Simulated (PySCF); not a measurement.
# H2Te (hydrogen telluride) in PySCF

Wanted: a single-point energy of H2Te (hydrogen telluride).

The calculation is run with PySCF 2.14.0.

## Step 1: Starting point

H2Te: 3 atoms, total charge 0, spin state singlet. SMILES: `[TeH2]`. Geometry: relaxed at PBE0-D4/def2-TZVP.

Bond lengths: Te1–H2 1.656 Å, Te1–H3 1.656 Å. Angles: H2–Te1–H3 90.4°.

## Step 2: The input as written

input.py reads:

```python
# [TeH2]
from pyscf import gto, dft, solvent

mol = gto.Mole()
mol.atom = 'Te 0.579000 -0.464000 0.259000; H 0.251700 1.159200 0.266100; H -0.841600 -0.760100 -0.538300'
mol.verbose = 4
mol.charge = 0
mol.basis = 'ma-def2-tzvpq'
mol.max_memory = 1860
mol.ecp = {'Te': 'def2-svp'}
mol.build()

mf = dft.RKS(mol)
mf.xc = 'wb97x'
mf = mf.density_fit(auxbasis='def2-universal-jkfit')
mf = mf.SMD()
mf.with_solvent.solvent = 'dimethylsulfoxide'
mf.kernel()

etot = mf.e_tot
print('E = %.10f Eh' % etot)
```

Run with:

```sh
$ OMP_NUM_THREADS=1 python input.py
```

What it wrote:

```text
pyscf.lib.exceptions.BasisNotFoundError: ma-def2-tzvpq
```

Wall time 0.81 s (1 thread of Arm Neoverse V1, shared host); peak memory 0.12 GiB.

## Step 3: Reading the log

The program refused the input.

The log says `pyscf.lib.exceptions.BasisNotFoundError: ma-def2-tzvpq`. What is wrong: the input text is malformed or holds a word that the program doesn't know.
